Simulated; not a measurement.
# Na4H: what a guessed cell relaxes into, part 2 of 4

Where does this trial cell of Na4H go when cell and atoms are let free?

DFT PBE, scalar-relativistic, plane waves, PAW. The steps go on from the part before.

**3. Rough relaxation on the coarse mesh**

input.yaml reads:

```yaml
crystal:
  lattice:
    - [4.53737402, 0.0, 0.0]
    - [0.0, 4.53737402, 0.0]
    - [0.0, 0.0, 9.49495047]
  atoms:
    - { symbol: Na, position: [0.0, 0.0, 0.0] }
    - { symbol: Na, position: [0.5, 0.5, 0.0] }
    - { symbol: Na, position: [0.0, 0.5, 0.48100001] }
    - { symbol: Na, position: [0.5, 0.0, 0.51899999] }
    - { symbol: Na, position: [0.0, 0.0, 0.30399999] }
    - { symbol: Na, position: [0.5, 0.5, 0.30399999] }
    - { symbol: Na, position: [0.5, 0.5, 0.69600001] }
    - { symbol: Na, position: [0.0, 0.0, 0.69600001] }
    - { symbol: H, position: [0.0, 0.5, 0.169] }
    - { symbol: H, position: [0.5, 0.0, 0.831] }
basis:
  ecutwfc: 420
kpoints:
  mp_grid: { grid: [4, 4, 2] }
hamiltonian:
  xc: pbe
scf:
  occupations: { method: gaussian, width: 0.1 }
  lower_state_search: "off"
output:
  forces: true
  stress: true
  eigenvalues: true
relax:
  adjacent_minimum: "off"
  f_tol: 0.04
  max_steps: 70
  cell: { stress_tol: 0.4 }
```

Command:

```
$ dft run input.yaml --threads 1 --pin off --max-ram 2560MiB --backend cpu --events-out ev --progress --plain --runs-dir out
```

The program printed:

```text
Warning: RAYON_NUM_THREADS=1 ignored (pool sized by the plan → 1); use --threads N
Engine: dft, x86_64-unknown-linux-gnu
Pseudopotentials: kind: paw
Pseudopotential: Na, paw, valence charge 9, recommended cutoff 420 eV (normal), Na.paw
Pseudopotential: H, paw, valence charge 1, recommended cutoff 420 eV (normal), H.paw
Functional definition: PBE
  parameter kappa = 0.804
  parameter beta = 0.06672455060314922
  exchange = pbe_x(kappa = kappa, mu = beta*pi^2/3)
  correlation = pbe_c(beta = beta)
Crystal: 10 atoms, lattice volume = 195.480 Å³
Basis set: ecut = 420 eV, 3807 PW (Γ), exchange–correlation on 64×64×128 points (8 copies of the dense FFT grid, shifted against one another)
Bands: 47, of which v1, the nominal top of the filled ones, is band 37 counted from 1 (36 counted from 0)
Symmetry: 16 space group operations
Space group: P4/nmm (ITA 129), of the structure as read, at distance tolerance 5.8e-5 Å
k-points: 12 of 32
Non-local potential: Na, projectors of the file, l = 0: 3, l = 1: 2, l = 2: 1
Non-local potential: H, projectors of the file, l = 0: 2, l = 1: 1
PAW form: soft (Blöchl's): semilocal exchange-correlation on the pseudo side does not see the compensation charge
PAW one-centre angular grid: Na, 110 points (default); XC on 64 Gauss nodes
PAW one-centre angular grid: H, 110 points (default); XC on 64 Gauss nodes
Initial density: superposition of atomic densities (neutral atoms: chi_scale 0, normalization atom), corrected by the library's trained network
Initial wavefunctions: pseudopotential atomic-orbital guess
Functional: x = pbe(κ = 0.804, μ = 0.2195149727645171), c = pbe(β = 0.06672455060314922)
SCF iter   1: F=—  HF=-11919.361479 eV  |F-HF|=—  |Δ(HF+E_count)|=         —  Δρ=2.90e-3  dr2=1.55e-1  ethr=1.77e-3  ⟨swp⟩=9.5  Hψ=2415  notcnv=0  defer=5
preconditioner: auto → Kerker (q_TF=auto, 2.320 Å⁻¹)  [metal: Δε(μ)=0.082 eV  Ē_g=5.230 eV  σ=0.100 eV  W_gap=0.40  n_scr=38 (ndim 8)  ℏωp=8.4 eV  f_vac=0.000  D(μ)=7.66/eV (n_scr^D=56)]
SCF iter   2: F=—  HF=-11919.346860 eV  |F-HF|=—  |Δ(HF+E_count)|=   1.46e-2  Δρ=1.95e-3  dr2=6.11e-2  ethr=2.09e-4  ⟨swp⟩=1.0  Hψ=660  notcnv=0  defer=5
SCF iter   3: F=—  HF=-11919.339026 eV  |F-HF|=—  |Δ(HF+E_count)|=   7.83e-3  Δρ=8.73e-4  dr2=3.76e-3  ethr=8.25e-5  ⟨swp⟩=1.7  Hψ=545  notcnv=0  defer=5
SCF iter   4: F=—  HF=-11919.338360 eV  |F-HF|=—  |Δ(HF+E_count)|=   6.66e-4  Δρ=4.80e-4  dr2=5.35e-4  ethr=5.08e-6  ⟨swp⟩=2.2  Hψ=822  notcnv=0  defer=5
SCF iter   5: F=—  HF=-11919.338197 eV  |F-HF|=—  |Δ(HF+E_count)|=   1.64e-4  Δρ=1.35e-4  dr2=1.23e-4  ethr=7.23e-7  ⟨swp⟩=2.0  Hψ=937  notcnv=0  defer=5
SCF iter   6: F=—  HF=-11919.338183 eV  |F-HF|=—  |Δ(HF+E_count)|=   1.39e-5  Δρ=4.32e-5  dr2=2.65e-6  ethr=1.67e-7  ⟨swp⟩=2.0  Hψ=581  notcnv=0  defer=5
SCF iter   7: F=—  HF=-11919.338076 eV  |F-HF|=—  |Δ(HF+E_count)|=   1.07e-4  Δρ=1.01e-5  dr2=4.34e-7  ethr=3.58e-9  ⟨swp⟩=2.0  Hψ=962  notcnv=0  defer=5
SCF iter   8: F=-11919.338076 eV  HF=-11919.338076 eV  |F-HF|=5.78e-9  |Δ(HF+E_count)|=   3.73e-8  Δρ=2.32e-6  dr2=1.47e-8  ethr=1.35e-10  ⟨swp⟩=9.2  Hψ=2077  notcnv=0
SCF 1 converged in 8 iterations: F = -11919.338076 eV  dr2 = 1.47e-8
relax step   1: F+E_penalty+E_count = -11919.33807610 eV  Δ(F+E_penalty+E_count) = +0.000e0 eV  max|allowed force component| = 8.436e-1 eV/Å  Δτ_max = 0.0000 Å  P = +7.161 GPa  Ω = 195.480 Å³  (8 SCF iters, dr2 threshold 1.00e-7 eV, accepted)
Crystal: 10 atoms, lattice volume = 219.569 Å³
Basis set: ecut = 420 eV, 4281 PW (Γ), exchange–correlation on 64×64×128 points (8 copies of the dense FFT grid, shifted against one another)
Initial density: handed on by an earlier stage of this run
Initial wavefunctions: those handed on with the density
iter 1 solved again at ethr=6.24e-4 eV; its pass at ethr=3.10e-3 eV (dr2=4.62e-1 eV) is discarded
SCF iter   1: F=—  HF=-11920.555999 eV  |F-HF|=—  |Δ(HF+E_count)|=         —  Δρ=4.30e-3  dr2=4.58e-1  ethr=6.24e-4  ⟨swp⟩=1.2  Hψ=2622  notcnv=0
preconditioner: auto → Kerker (q_TF=auto, 2.276 Å⁻¹)  [metal: Δε(μ)=0.071 eV  Ē_g=4.920 eV  σ=0.100 eV  W_gap=0.36  n_scr=46 (ndim 8)  ℏωp=7.9 eV  f_vac=0.000  D(μ)=4.66/eV (n_scr^D=30)]
SCF iter   2: F=—  HF=-11920.529505 eV  |F-HF|=—  |Δ(HF+E_count)|=   2.65e-2  Δρ=3.05e-3  dr2=2.78e-1  ethr=6.19e-4  ⟨swp⟩=1.0  Hψ=564  notcnv=0
SCF iter   3: F=—  HF=-11920.493735 eV  |F-HF|=—  |Δ(HF+E_count)|=   3.58e-2  Δρ=8.97e-4  dr2=3.19e-2  ethr=3.75e-4  ⟨swp⟩=1.6  Hψ=595  notcnv=0
SCF iter   4: F=—  HF=-11920.488979 eV  |F-HF|=—  |Δ(HF+E_count)|=   4.76e-3  Δρ=4.17e-4  dr2=7.01e-4  ethr=4.31e-5  ⟨swp⟩=1.5  Hψ=574  notcnv=0
SCF iter   5: F=—  HF=-11920.488842 eV  |F-HF|=—  |Δ(HF+E_count)|=   1.37e-4  Δρ=1.29e-4  dr2=7.59e-5  ethr=9.47e-7  ⟨swp⟩=2.0  Hψ=623  notcnv=0
SCF iter   6: F=—  HF=-11920.488835 eV  |F-HF|=—  |Δ(HF+E_count)|=   6.95e-6  Δρ=3.50e-5  dr2=5.57e-6  ethr=1.03e-7  ⟨swp⟩=1.8  Hψ=602  notcnv=0
SCF iter   7: F=-11920.488835 eV  HF=-11920.488835 eV  |F-HF|=3.56e-8  |Δ(HF+E_count)|=   3.34e-7  Δρ=1.04e-5  dr2=4.15e-7  ethr=1.35e-9  ⟨swp⟩=7.6  Hψ=2193  notcnv=0
SCF 2 converged in 7 iterations: F = -11920.488835 eV  dr2 = 4.15e-7
relax step   2: F+E_penalty+E_count = -11920.48883465 eV  Δ(F+E_penalty+E_count) = -1.151e0 eV  max|allowed force component| = 4.114e-1 eV/Å  Δτ_max = 0.1282 Å  P = +3.621 GPa  Ω = 219.569 Å³  energy of the carried Pulay correction = -2.943e-3 eV  (7 SCF iters, dr2 threshold 1.00e-6 eV, accepted)
Crystal: 10 atoms, lattice volume = 236.445 Å³
Basis set: ecut = 420 eV, 4595 PW (Γ), exchange–correlation on 64×64×128 points (8 copies of the dense FFT grid, shifted against one another)
iter 1 solved again at ethr=3.34e-4 eV; its pass at ethr=3.10e-3 eV (dr2=2.47e-1 eV) is discarded
SCF iter   1: F=—  HF=-11921.101990 eV  |F-HF|=—  |Δ(HF+E_count)|=         —  Δρ=3.52e-3  dr2=2.45e-1  ethr=3.34e-4  ⟨swp⟩=1.1  Hψ=2610  notcnv=0
preconditioner: auto → Kerker (q_TF=auto, 2.248 Å⁻¹)  [metal: Δε(μ)=0.097 eV  Ē_g=4.746 eV  σ=0.100 eV  W_gap=0.45  n_scr=54 (ndim 8)  ℏωp=7.6 eV  f_vac=0.000  D(μ)=3.85/eV (n_scr^D=16)]
SCF iter   2: F=—  HF=-11921.088794 eV  |F-HF|=—  |Δ(HF+E_count)|=   1.32e-2  Δρ=2.45e-3  dr2=1.51e-1  ethr=3.32e-4  ⟨swp⟩=1.0  Hψ=564  notcnv=0
SCF iter   3: F=—  HF=-11921.069917 eV  |F-HF|=—  |Δ(HF+E_count)|=   1.89e-2  Δρ=6.37e-4  dr2=1.67e-2  ethr=2.04e-4  ⟨swp⟩=1.2  Hψ=566  notcnv=0
SCF iter   4: F=—  HF=-11921.067593 eV  |F-HF|=—  |Δ(HF+E_count)|=   2.32e-3  Δρ=2.57e-4  dr2=3.98e-4  ethr=2.25e-5  ⟨swp⟩=1.3  Hψ=570  notcnv=0
SCF iter   5: F=—  HF=-11921.068277 eV  |F-HF|=—  |Δ(HF+E_count)|=   6.84e-4  Δρ=1.08e-4  dr2=4.67e-5  ethr=5.38e-7  ⟨swp⟩=1.9  Hψ=611  notcnv=0
SCF iter   6: F=—  HF=-11921.068273 eV  |F-HF|=—  |Δ(HF+E_count)|=   3.94e-6  Δρ=3.29e-5  dr2=5.76e-6  ethr=6.31e-8  ⟨swp⟩=2.0  Hψ=605  notcnv=0
SCF iter   7: F=-11921.068272 eV  HF=-11921.068272 eV  |F-HF|=1.60e-7  |Δ(HF+E_count)|=   1.08e-6  Δρ=9.46e-6  dr2=5.06e-7  ethr=1.35e-9  ⟨swp⟩=7.4  Hψ=2141  notcnv=0
SCF 3 converged in 7 iterations: F = -11921.068272 eV  dr2 = 5.06e-7
relax step   3: F+E_penalty+E_count = -11921.06827182 eV  Δ(F+E_penalty+E_count) = -5.794e-1 eV  max|allowed force component| = 3.332e-1 eV/Å  Δτ_max = 0.1120 Å  P = +2.024 GPa  Ω = 236.445 Å³  energy of the carried Pulay correction = -4.811e-3 eV  (7 SCF iters, dr2 threshold 1.00e-6 eV, accepted)
[... from here on, the SCF cycles and remarks between the steps are left out ...]
relax step   4: F+E_penalty+E_count = -11921.49728177 eV  Δ(F+E_penalty+E_count) = -4.290e-1 eV  max|allowed force component| = 3.479e-1 eV/Å  Δτ_max = 0.1874 Å  P = +1.038 GPa  Ω = 250.213 Å³  energy of the carried Pulay correction = -6.231e-3 eV  (6 SCF iters, dr2 threshold 1.00e-6 eV, accepted)
relax step   5: F+E_penalty+E_count = -11921.73773705 eV  Δ(F+E_penalty+E_count) = -2.405e-1 eV  max|allowed force component| = 2.841e-1 eV/Å  Δτ_max = 0.1956 Å  P = +0.543 GPa  Ω = 258.593 Å³  energy of the carried Pulay correction = -7.054e-3 eV  (7 SCF iters, dr2 threshold 1.00e-6 eV, accepted)
relax step   6: F+E_penalty+E_count = -11921.89061810 eV  Δ(F+E_penalty+E_count) = -1.529e-1 eV  max|allowed force component| = 2.307e-1 eV/Å  Δτ_max = 0.1920 Å  P = +0.222 GPa  Ω = 264.572 Å³  energy of the carried Pulay correction = -7.624e-3 eV  (7 SCF iters, dr2 threshold 1.00e-6 eV, accepted)
relax step   7: F+E_penalty+E_count = -11921.99769205 eV  Δ(F+E_penalty+E_count) = -1.071e-1 eV  max|allowed force component| = 1.436e-1 eV/Å  Δτ_max = 0.1921 Å  P = +0.082 GPa  Ω = 268.475 Å³  energy of the carried Pulay correction = -7.988e-3 eV  (8 SCF iters, dr2 threshold 1.00e-6 eV, accepted)
relax step   8: F+E_penalty+E_count = -11922.02647486 eV  Δ(F+E_penalty+E_count) = -2.878e-2 eV  max|allowed force component| = 1.085e-1 eV/Å  Δτ_max = 0.1938 Å  P = +0.053 GPa  Ω = 271.767 Å³  energy of the carried Pulay correction = -8.290e-3 eV  (8 SCF iters, dr2 threshold 1.00e-6 eV, accepted)
relax step   9: F+E_penalty+E_count = -11922.03117849 eV  Δ(F+E_penalty+E_count) = -4.704e-3 eV  max|allowed force component| = 4.624e-2 eV/Å  Δτ_max = 0.0472 Å  P = -0.093 GPa  Ω = 270.937 Å³  energy of the carried Pulay correction = -8.214e-3 eV  (6 SCF iters, dr2 threshold 7.35e-7 eV, accepted)
relax step  10: F+E_penalty+E_count = -11922.03417871 eV  Δ(F+E_penalty+E_count) = -3.000e-3 eV  max|allowed force component| = 4.454e-3 eV/Å  Δτ_max = 0.0237 Å  P = -0.010 GPa  Ω = 270.730 Å³  energy of the carried Pulay correction = -8.195e-3 eV  (6 SCF iters, dr2 threshold 1.34e-7 eV, accepted)
relax step  11: F+E_penalty+E_count = -11922.20380852 eV  Δ(F+E_penalty+E_count) = -1.696e-1 eV  max|allowed force component| = 6.991e-3 eV/Å  Δτ_max = 0.0000 Å  P = +0.909 GPa  Ω = 270.730 Å³  stress off target by 1.98e0 GPa  SCF on the basis re-selected at this cell (its energy is not comparable with the rows above)  (8 SCF iters)
relax step  12: F+E_penalty+E_count = -11922.30269618 eV  Δ(F+E_penalty+E_count) = -9.889e-2 eV  max|allowed force component| = 8.310e-2 eV/Å  Δτ_max = 0.0808 Å  P = +0.522 GPa  Ω = 281.602 Å³  energy of the carried Pulay correction = -1.264e-3 eV  (7 SCF iters, dr2 threshold 1.00e-6 eV, accepted)
relax step  13: F+E_penalty+E_count = -11922.37454252 eV  Δ(F+E_penalty+E_count) = -7.185e-2 eV  max|allowed force component| = 1.767e-2 eV/Å  Δτ_max = 0.1146 Å  P = +0.098 GPa  Ω = 293.901 Å³  energy of the carried Pulay correction = -3.344e-3 eV  (7 SCF iters, dr2 threshold 1.00e-6 eV, accepted)
relax step  14: F+E_penalty+E_count = -11922.40731445 eV  Δ(F+E_penalty+E_count) = -3.277e-2 eV  max|allowed force component| = 2.490e-2 eV/Å  Δτ_max = 0.0476 Å  P = -0.008 GPa  Ω = 297.982 Å³  energy of the carried Pulay correction = -4.238e-3 eV  (7 SCF iters, dr2 threshold 1.00e-6 eV, accepted)
relax step  15: F+E_penalty+E_count = -11922.41193703 eV  Δ(F+E_penalty+E_count) = -4.623e-3 eV  max|allowed force component| = 3.730e-2 eV/Å  Δτ_max = 0.0458 Å  P = -0.053 GPa  Ω = 298.471 Å³  energy of the carried Pulay correction = -4.356e-3 eV  (10 SCF iters, accepted)
Basis set: ecut = 420 eV, 5845 PW (Γ), exchange–correlation on 64×64×180 points (8 copies of the dense FFT grid, shifted against one another)
iter 1 solved again at ethr=1.90e-7 eV; its pass at ethr=3.10e-3 eV (dr2=1.40e-4 eV) is discarded
SCF iter   1: F=—  HF=-11922.403165 eV  |F-HF|=—  |Δ(HF+E_count)|=         —  Δρ=6.18e-4  dr2=7.30e-5  ethr=1.90e-7  ⟨swp⟩=2.4  Hψ=3635  notcnv=0
preconditioner: auto → Kerker (q_TF=auto, 2.162 Å⁻¹)  [metal: Δε(μ)=0.034 eV  Ē_g=4.422 eV  σ=0.100 eV  W_gap=0.19  n_scr=56 (ndim 8)  ℏωp=6.8 eV  f_vac=0.000  D(μ)=4.70/eV (n_scr^D=26)]
SCF iter   2: F=—  HF=-11922.421147 eV  |F-HF|=—  |Δ(HF+E_count)|=   1.80e-2  Δρ=3.12e-4  dr2=1.24e-5  ethr=9.86e-8  ⟨swp⟩=2.1  Hψ=936  notcnv=0
SCF iter   3: F=—  HF=-11922.425389 eV  |F-HF|=—  |Δ(HF+E_count)|=   4.24e-3  Δρ=5.95e-5  dr2=1.33e-6  ethr=1.67e-8  ⟨swp⟩=2.0  Hψ=1011  notcnv=0
SCF iter   4: F=—  HF=-11922.425574 eV  |F-HF|=—  |Δ(HF+E_count)|=   1.86e-4  Δρ=6.04e-6  dr2=3.71e-7  ethr=1.80e-9  ⟨swp⟩=2.0  Hψ=879  notcnv=0
SCF iter   5: F=—  HF=-11922.425574 eV  |F-HF|=—  |Δ(HF+E_count)|=   1.96e-9  Δρ=2.76e-6  dr2=7.71e-8  ethr=5.02e-10  ⟨swp⟩=2.0  Hψ=640  notcnv=0
SCF iter   6: F=—  HF=-11922.425574 eV  |F-HF|=—  |Δ(HF+E_count)|=   1.51e-8  Δρ=1.42e-6  dr2=1.79e-8  ethr=1.04e-10  ⟨swp⟩=1.2  Hψ=567  notcnv=0
SCF iter   7: F=-11922.425574 eV  HF=-11922.425574 eV  |F-HF|=8.99e-10  |Δ(HF+E_count)|=   1.14e-8  Δρ=5.92e-7  dr2=2.68e-9  ethr=8.65e-12  ⟨swp⟩=5.9  Hψ=1792  notcnv=0
SCF 16 converged in 7 iterations: F = -11922.425574 eV  dr2 = 2.68e-9
relax step  16: F+E_penalty+E_count = -11922.42557436 eV  Δ(F+E_penalty+E_count) = -1.364e-2 eV  max|allowed force component| = 3.667e-2 eV/Å  Δτ_max = 0.0000 Å  P = +0.009 GPa  Ω = 298.471 Å³  stress off target by 5.31e-2 GPa  SCF on the basis re-selected at this cell (its energy is not comparable with the rows above)  (7 SCF iters)
basis re-selected at this cell: Δ(F+E_penalty+E_count) = -1.364e-2 eV, ΔP = +0.062 GPa vs the last step (what re-selecting the basis moved, of the pressure what is left beyond the Pulay correction that the steps carried, after the strain that the cell walked since its last selection, with what the two solves' SCF thresholds leave and, on support functions, any second-order correction that the steps lacked; it is no measure of the basis error at this ecutwfc). The dense FFT grid was sized anew with the basis: this SCF ran on 32×32×90 points, the steps before it on 36×36×80, so part of this shift can come from that change (see relax.cell in the input reference). This SCF's stress stands 5.31e-2 GPa from its target on what of the cell is left free (relax.cell.stress_tol is 4.00e-1 GPa) and its largest allowed force component is 3.67e-2 eV/Å (relax.f_tol is 4.00e-2 eV/Å): within both
SCF converged after 7 iterations
Free energy (F): -11922.425574 eV
Harris-Foulkes:  -11922.425574 eV  (|F-HF|=8.99e-10)
Internal energy: -11922.402125 eV  (E = F + TS)
E sigma→0 (E₀):  -11922.413850 eV
Entropy (-TS):   -0.023449 eV (-2.345 meV/atom)
Fermi energy:    1.695022 eV
--- Per-component energies (eV) ---
  E_band       = -1937.170819
  E_kinetic    = 988.541069
  E_local      = -11714.085238  (includes V_loc(G=0)·N_el)
  E_nonlocal   = 923.618680
  E_hartree    = 4301.595283
  E_xc         = -325.549208
  E_vxc        = -418.405616  (∫ρ·V_xc dr)
  E_paw        = -2106.058552  (= ΣΔE_a)
  E_vpaw       = -320.027156  (= ΣTr[D̂ρ^β])
  E_aug_tail   = -0.002439  (compensation charges beyond the density's cutoff)
  E_ewald      = -3990.461720
  E_smearing   = -0.023449  (= −TS)
  E_closure    = 0.000000  (closes the sum)
  Σ components = -11922.425574   (vs F -11922.425574, Δ=0.00e0)
--- Forces (eV/Å), atoms counted from 1 ---
  atom   1  Na     0.00000000     0.00000000     0.00000000
  atom   2  Na    -0.00000000     0.00000000    -0.00000000
  atom   3  Na    -0.00000000     0.00000000    -0.03666939
  atom   4  Na     0.00000000     0.00000000     0.03666939
  atom   5  Na    -0.00000000     0.00000000     0.00229313
  atom   6  Na     0.00000000     0.00000000     0.00229313
  atom   7  Na     0.00000000     0.00000000    -0.00229313
  atom   8  Na    -0.00000000     0.00000000    -0.00229313
  atom   9  H      0.00000000     0.00000000     0.02487099
  atom  10  H     -0.00000000     0.00000000    -0.02487099
  max |Σ_I F_I| component: 6.94e-18 eV/Å
--- Stress (GPa, compression-positive) ---
       -0.013248      -0.000000      -0.000000
       -0.000000      -0.013248       0.000000
       -0.000000       0.000000       0.053095
  P = ⅓ Tr σ = 0.0089 GPa (0.089 kbar)
--- Band table (eV; the first three rows and the last of 12) ---
  k-point 0: bands = ["-51.3591", "-51.3591", "-51.3536", "-51.3536", "-51.3221", "-51.3166", "-51.1063", "-51.1025", "-23.3090", "-23.3090", "-23.3090", "-23.3090", "-23.2973", "-23.2940", "-23.2847", "-23.2821", "-23.2649", "-23.2649", "-23.2433", "-23.2324", "-23.2290", "-23.2290", "-23.2290", "-23.2290", "-23.2171", "-23.2171", "-23.0606", "-23.0606", "-23.0266", "-23.0266", "-22.9959", "-22.9928", "-2.6593", "-2.3683", "-0.5881", "0.5330", "1.4074", "2.7055", "3.2407", "4.7756", "4.7756", "5.2842", "5.4807", "5.4807", "5.6750", "5.6750", "5.7514"]
  k-point 1: bands = ["-51.3591", "-51.3591", "-51.3536", "-51.3536", "-51.3221", "-51.3166", "-51.1063", "-51.1025", "-23.3090", "-23.3090", "-23.3090", "-23.3090", "-23.2970", "-23.2942", "-23.2847", "-23.2821", "-23.2649", "-23.2649", "-23.2433", "-23.2324", "-23.2291", "-23.2291", "-23.2290", "-23.2290", "-23.2171", "-23.2171", "-23.0606", "-23.0606", "-23.0266", "-23.0266", "-22.9959", "-22.9928", "-2.6232", "-2.4247", "-0.4170", "0.2359", "1.5377", "2.6237", "3.8233", "4.4823", "4.8723", "4.8723", "5.1022", "5.1022", "5.2990", "5.9987", "6.3223"]
  k-point 2: bands = ["-51.3583", "-51.3583", "-51.3544", "-51.3544", "-51.3213", "-51.3174", "-51.1057", "-51.1031", "-23.3060", "-23.3059", "-23.3052", "-23.3052", "-23.2954", "-23.2922", "-23.2864", "-23.2839", "-23.2586", "-23.2579", "-23.2417", "-23.2342", "-23.2339", "-23.2338", "-23.2328", "-23.2327", "-23.2247", "-23.2241", "-23.0567", "-23.0556", "-23.0329", "-23.0315", "-22.9948", "-22.9924", "-2.3712", "-2.1358", "-0.1726", "0.6258", "1.3323", "2.2841", "2.7767", "3.1352", "3.7367", "4.7392", "5.1422", "5.5899", "5.8452", "5.9463", "6.0469"]
  k-point 11: bands = ["-51.3563", "-51.3563", "-51.3563", "-51.3563", "-51.3193", "-51.3193", "-51.1044", "-51.1044", "-23.3317", "-23.3317", "-23.2908", "-23.2908", "-23.2879", "-23.2879", "-23.2727", "-23.2727", "-23.2725", "-23.2725", "-23.2700", "-23.2700", "-23.2377", "-23.2377", "-23.2126", "-23.2126", "-23.2076", "-23.2076", "-23.0660", "-23.0660", "-23.0234", "-23.0234", "-22.9940", "-22.9940", "-1.4931", "-1.4931", "1.9501", "1.9501", "2.0660", "2.0660", "2.3310", "2.3310", "2.9757", "2.9757", "3.8126", "3.8126", "3.8880", "3.8880", "3.9262"]
--- Relaxed structure (14 steps of the walk, 14 accepted, 2 SCFs on fresh bases) ---
  F+E_penalty+E_count = -11922.42557436 eV   max|allowed force component| = 3.667e-2 eV/Å   (the final SCF, on the basis selected at the relaxed cell)
  cell:  # Å, volume = 298.4711 Å³
    - [4.740006455961225, -1.8727402220124467e-33, 0.0]
    - [-2.6256006127712193e-33, 4.740006455961225, 0.0]
    - [0.0, 0.0, 13.284475721999918]
  atoms:
    - { symbol: Na, position: [2.29916239420848e-35, -1.1570035327994266e-36, -8.769579905653448e-19] }
    - { symbol: Na, position: [0.5, 0.5, -8.769579905653448e-19] }
    - { symbol: Na, position: [-3.14414285157046e-35, 0.5, 0.4683617865926356] }
    - { symbol: Na, position: [0.5, -1.1310966019261577e-36, 0.5316382134073645] }
    - { symbol: Na, position: [5.317915700352402e-36, -2.7269635437184873e-36, 0.264676581976435] }
    - { symbol: Na, position: [0.5, 0.5, 0.264676581976435] }
    - { symbol: Na, position: [0.5, 0.5, 0.7353234180235649] }
    - { symbol: Na, position: [4.115834107833518e-36, 3.485518479687301e-36, 0.7353234180235649] }
    - { symbol: H, position: [-1.1217701068114185e-37, 0.5, 0.29754314522683994] }
    - { symbol: H, position: [0.5, -1.835765121678608e-36, 0.7024568547731601] }
```

Wall time 69 s (1 thread of AMD EPYC 7B13 (Zen 3), shared host); peak memory 0.56 GiB.

Relaxation path:

| step | energy from step 1 (eV/cell) | largest force component (eV/Å) | pressure (GPa) | volume (Å³) |
| --- | --- | --- | --- | --- |
| 1 | 0.0000 | 0.8436 | 7.16 | 195.48 |
| 2 | -1.1508 | 0.4114 | 3.62 | 219.57 |
| 3 | -1.7302 | 0.3332 | 2.02 | 236.45 |
| 4 | -2.1592 | 0.3479 | 1.04 | 250.21 |
| 5 | -2.3997 | 0.2841 | 0.54 | 258.59 |
| 6 | -2.5525 | 0.2307 | 0.22 | 264.57 |
| 7 | -2.6596 | 0.1436 | 0.08 | 268.48 |
| 8 | -2.6884 | 0.1085 | 0.05 | 271.77 |
| 9 | -2.6931 | 0.0462 | -0.09 | 270.94 |
| 10 | -2.6961 | 0.0045 | -0.01 | 270.73 |
| 11 | -2.8657 | 0.0070 | 0.91 | 270.73 |
| 12 | -2.9646 | 0.0831 | 0.52 | 281.60 |
| 13 | -3.0365 | 0.0177 | 0.10 | 293.90 |
| 14 | -3.0692 | 0.0249 | -0.01 | 297.98 |
| 15 | -3.0739 | 0.0373 | -0.05 | 298.47 |
| 16 | -3.0875 | 0.0367 | 0.01 | 298.47 |

Step 1 is the start. Steps 11, 16 each repeat the geometry before them on a plane-wave basis chosen anew, so the energy can jump there without any move.

|  | before | after | change |
| --- | --- | --- | --- |
| a (Å) | 4.537 | 4.740 | +4.5 % |
| b (Å) | 4.537 | 4.740 | +4.5 % |
| c (Å) | 9.495 | 13.284 | +39.9 % |
| volume (Å³/atom) | 19.55 | 29.85 | +52.7 % |
| shortest distance (Å) | 2.606 | 2.269 | -12.9 % |
| space group (0.01 Å) | P4/nmm | P4/nmm | same |

The run keeps the 16 symmetry operations of the start, so it could not have lowered the symmetry.

(Part 2 of 4 ends here.)
